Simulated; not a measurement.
I need a rigid torsion scan of C2H4AlCl, SMILES C=[CH][AlH][Cl]. Use the Python package of the program (0.2.0). Settings (for the species named): Hartree-Fock, def2-SVP basis, multiplicity 1.

```xyz
8

C    -0.3252    1.2983   -0.2954
C     0.4298    0.5016    0.3412
Al    0.1916   -1.4517    0.1810
Cl   -1.3033   -2.2939   -1.0728
H    -1.1725    0.9656   -0.9574
H    -0.2357    2.4307   -0.2092
H     1.2550    0.8970    0.9734
H     1.2524   -2.4048    0.9835
```

The script, `c2h4alcl_torsion.py`:
```python
# -*- coding: utf-8 -*-
"""Energy of C2H4AlCl as one group turns about a bond."""

import dft as az
from ase import Atoms

atoms = Atoms(["C", "C", "Al", "Cl", "H", "H", "H", "H"], positions=[
    (-0.3252, 1.2983, -0.2954),
    (0.4298, 0.5016, 0.3412),
    (0.1916, -1.4517, 0.181),
    (-1.3033, -2.2939, -1.0728),
    (-1.1725, 0.9656, -0.9574),
    (-0.2357, 2.4307, -0.2092),
    (1.255, 0.897, 0.9734),
    (1.2524, -2.4048, 0.9835),
])

# relax first, so that the scan starts from a minimum
first = (
    az.Crystal.molecule_from_ase(atoms).calculation()
    .basis(gaussian="def2-SVP")
    .functional("hf")
    .relax(force_tolerance=0.02, max_steps=80)
)
atoms.positions = first.run(threads=1, pin="off").report["positions_ang"]

start = atoms.get_dihedral(0, 1, 2, 3)
energies = {}
for turn in range(0, 360, 30):
    turned = atoms.copy()
    turned.set_dihedral(0, 1, 2, 3, start + turn, indices=[2, 3, 7])
    calculation = (
        az.Crystal.molecule_from_ase(turned).calculation()
        .basis(gaussian="def2-SVP")
        .functional("hf")
    )
    energies[round((start + turn) % 360)] = calculation.run(threads=1, pin="off").report["free_energy_ev"]
floor = min(energies.values())
print("dihedral C0-C1-Al2-Cl3 (deg)   E - E(min) (kJ/mol)")
for angle, e in sorted(energies.items()):
    print(f"{angle:8d} {96.485332 * (e - floor):14.3f}  " + "#" * int(30 * (e - floor) / max(max(energies.values()) - floor, 1e-9)))
```

`python c2h4alcl_torsion.py` gives:
```text
dihedral C0-C1-Al2-Cl3 (deg)   E - E(min) (kJ/mol)
       0          0.000
      30          4.591  ########
      60         13.034  ########################
      90         16.276  #############################
     120         11.773  #####################
     150          3.916  #######
     180          0.031
     210          3.985  #######
     240         11.843  #####################
     270         16.281  ##############################
     300         12.970  #######################
     330          4.521  ########
```

The scan is rigid and the energies are electronic, in a modest basis. With rigid groups the curve can differ much from the relaxed path, the start wasn't checked as a minimum of this torsion, and equivalent turns needn't return to the same energy. It ran for 37 s on 1 thread of Arm Neoverse N1 (shared host), peak memory 0.22 GiB.
